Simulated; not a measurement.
# MnGa3: a scan of the volume, part 4 of 4

This session on MnGa3 sets out to follow energy and moments against volume.

DFT PBE, scalar-relativistic, plane waves, PAW. The steps go on from the part before.

### Step 8. V/V0 = 1.18, start: ferromagnetic

Input file input.yaml:

```yaml
crystal:
  lattice:
    - [0.0, 3.4308618916, 3.4308618916]
    - [3.4308618916, 0.0, 3.4308618916]
    - [3.4308618916, 3.4308618916, 0.0]
  atoms:
    - { symbol: Ga, position: [0.25, 0.25, 0.25] }
    - { symbol: Ga, position: [0.75, 0.75, 0.75] }
    - { symbol: Ga, position: [0.5, 0.5, 0.5] }
    - { symbol: Mn, position: [0.0, 0.0, 0.0], spin: 4.0 }
basis:
  ecutwfc: 420
kpoints:
  mp_grid: { grid: [12, 12, 12] }
hamiltonian:
  xc: pbe
scf:
  occupations: { method: gaussian, width: 0.1 }
  lower_state_search: "off"
output:
  forces: true
  stress: true
  eigenvalues: true
  populations: true
magnetization:
  spin_polarized: true
```

The run is started by

```
$ dft run input.yaml --threads 1 --pin off --max-ram 2560MiB --backend cpu --events-out ev --progress --plain --runs-dir out
```

Standard output:

```text
[... 43 lines left out ...]
SCF 1 converged in 12 iterations: F = -15246.848458 eV  dr2 = 5.12e-10
SCF converged after 12 iterations
an eigenvalue changed by more than its tolerance at an iteration that met the thresholds in force, so the SCF went on 1 time: the last check found none over its tolerance
Magnetization: 4.1006 μB (29.0503 up, 24.9497 down)
Absolute magnetization: 4.4469 μB (∫|ρ↑−ρ↓|, with the PAW one-centre terms)
Spin contamination: 0.2930 ħ² per cell (⟨S²⟩ above its minimum at these occupations)
Per-site moments (μB) at R_I (Å): [(-0.028017858120032896, 1.2256255914381327), (-0.02801785812003225, 1.2256255914381322), (-0.019778928022386115, 1.2256255914381324), (4.068327612182698, 1.2256255914381322)]
Free energy (F): -15246.848458 eV
Harris-Foulkes:  -15246.848458 eV  (|F-HF|=9.64e-11)
Internal energy: -15246.834152 eV  (E = F + TS)
E sigma→0 (E₀):  -15246.841305 eV
Entropy (-TS):   -0.014306 eV (-3.577 meV/atom)
Fermi energy:    9.238147 eV
--- Per-component energies (eV) ---
  E_band       = -449.874921
  E_kinetic    = 639.073479
  E_local      = -7721.672212  (includes V_loc(G=0)·N_el)
  E_nonlocal   = 1517.577955
  E_hartree    = 3476.911818
  E_xc         = -316.610076
  E_vxc        = -312.815131  (∫ρ·V_xc dr)
  E_paw        = -7263.062885  (= ΣΔE_a)
  E_vpaw       = -1525.863620  (= ΣTr[D̂ρ^β])
  E_aug_tail   = -0.000256  (compensation charges beyond the density's cutoff)
  E_ewald      = -5579.051974
  E_smearing   = -0.014306  (= −TS)
  E_closure    = -0.000000  (closes the sum)
  Σ components = -15246.848458   (vs F -15246.848458, Δ=0.00e0)
--- Forces (eV/Å), atoms counted from 1 ---
  atom   1  Ga    -0.00000000     0.00000000     0.00000000
  atom   2  Ga     0.00000000    -0.00000000     0.00000000
  atom   3  Ga     0.00000000     0.00000000     0.00000000
  atom   4  Mn    -0.00000000    -0.00000000    -0.00000000
  max |Σ_I F_I| component: 2.78e-17 eV/Å
--- Stress (GPa, compression-positive) ---
       -6.203976      -0.000000       0.000000
        0.000000      -6.203976      -0.000000
        0.000000       0.000000      -6.203976
  P = ⅓ Tr σ = -6.2040 GPa (-62.040 kbar)
--- Band table (eV; the first three rows and the last of 144) ---
  k-point 0 ↑: bands = ["-72.4221", "-41.1678", "-41.1678", "-41.1678", "-5.6031", "-5.6031", "-5.5861", "-5.5861", "-5.5861", "-5.5015", "-5.5015", "-5.5015", "-5.4325", "-5.4325", "-5.3924", "-5.3924", "-5.3924", "-5.3868", "-5.3868", "-0.6985", "5.8889", "5.8889", "5.8889", "6.3146", "6.3146", "6.8340", "8.3576", "9.9344", "9.9344", "9.9344", "10.5312", "10.5312", "10.5312", "11.9463", "11.9463"]
  k-point 1 ↑: bands = ["-72.4221", "-41.1679", "-41.1678", "-41.1678", "-5.6007", "-5.6007", "-5.5887", "-5.5881", "-5.5881", "-5.4990", "-5.4990", "-5.4955", "-5.4329", "-5.4329", "-5.3961", "-5.3959", "-5.3959", "-5.3851", "-5.3851", "-0.6319", "5.6396", "5.8986", "5.8986", "6.3004", "6.3004", "6.9819", "7.9433", "9.6484", "9.7334", "9.7334", "10.7555", "10.7555", "11.2067", "11.8678", "11.8678"]
  k-point 2 ↑: bands = ["-72.4221", "-41.1679", "-41.1679", "-41.1679", "-5.5953", "-5.5953", "-5.5936", "-5.5915", "-5.5915", "-5.4926", "-5.4926", "-5.4810", "-5.4342", "-5.4342", "-5.4068", "-5.4027", "-5.4027", "-5.3837", "-5.3837", "-0.4327", "5.0676", "5.9179", "5.9179", "6.2715", "6.2715", "7.1024", "7.3011", "9.4677", "9.4677", "9.4987", "10.8005", "10.8005", "11.3168", "12.0404", "12.0404"]
  k-point 71 ↓: bands = ["-68.1755", "-36.9984", "-36.9984", "-36.9983", "-5.6151", "-5.6067", "-5.6067", "-5.5650", "-5.5420", "-5.4819", "-5.4819", "-5.4764", "-5.4489", "-5.4487", "-5.4247", "-5.4247", "-5.4013", "-5.4013", "-5.3661", "2.7981", "2.9656", "2.9656", "5.2522", "8.8013", "8.8013", "9.7293", "9.7786", "10.2986", "10.6717", "11.3140", "11.3140", "12.4088", "14.8974", "15.9073", "16.1259"]
--- Löwdin populations: 4 sites ---
  site symbol       q [e]    m [muB]
     0     Ga     13.3413    -0.0436
     1     Ga     13.3413    -0.0436
     2     Ga     13.1481    -0.0358
     3     Mn     14.0248     4.1974
  spilling = 0.002677 (of n_electrons = 54.000000)
```

Wall time 17 s (1 thread of Intel Xeon 6975P-C (Granite Rapids), shared host); peak memory 0.62 GiB.

Result: -3811.7103 eV/atom at zero smearing, pressure -6.20 GPa and no gap on the mesh. Site moments in spheres: Mn +4.07 μB; cell moment 4.10 μB.

### Step 9. Summary: the volume

The cell is scaled evenly at fixed fractional positions; V0 is the volume of the base cell. Start: ferromagnetic. The moments by site are integrated in spheres around the atoms, sized by the neighbour distance.

| V/V0 | energy above the lowest (meV/atom) | pressure (GPa) | cell moment (μB) | site moments (μB) |
| --- | --- | --- | --- | --- |
| 0.80 | 184 | 18.0 | 2.61 | Mn +2.49 |
| 0.86 | 84.4 | 12.9 | 3.51 | Mn +3.27 |
| 0.92 | 24.1 | 6.1 | 3.65 | Mn +3.47 |
| 0.96 | 5.40 | 2.7 | 3.70 | Mn +3.57 |
| 1.00 | 0.00 | 0.0 | 3.75 | Mn +3.67 |
| 1.04 | 4.76 | -2.0 | 3.82 | Mn +3.77 |
| 1.10 | 25.4 | -4.2 | 3.94 | Mn +3.91 |
| 1.18 | 70.6 | -6.2 | 4.10 | Mn +4.07 |

### Step 10. Summary of results

The summary covers parts 1 to 4.

```
                           quantity        value
lowest point, start “ferromagnetic”  V/V0 = 1.00
```

For the start “ferromagnetic” the lowest point lies at V/V0 = 1.00. The pressure passes through zero near V/V0 = 1.000, about 17.11 Å³/atom. The largest site moment goes from 2.49 μB at the smallest volume to 4.07 μB at the largest, growing as the bands narrow.
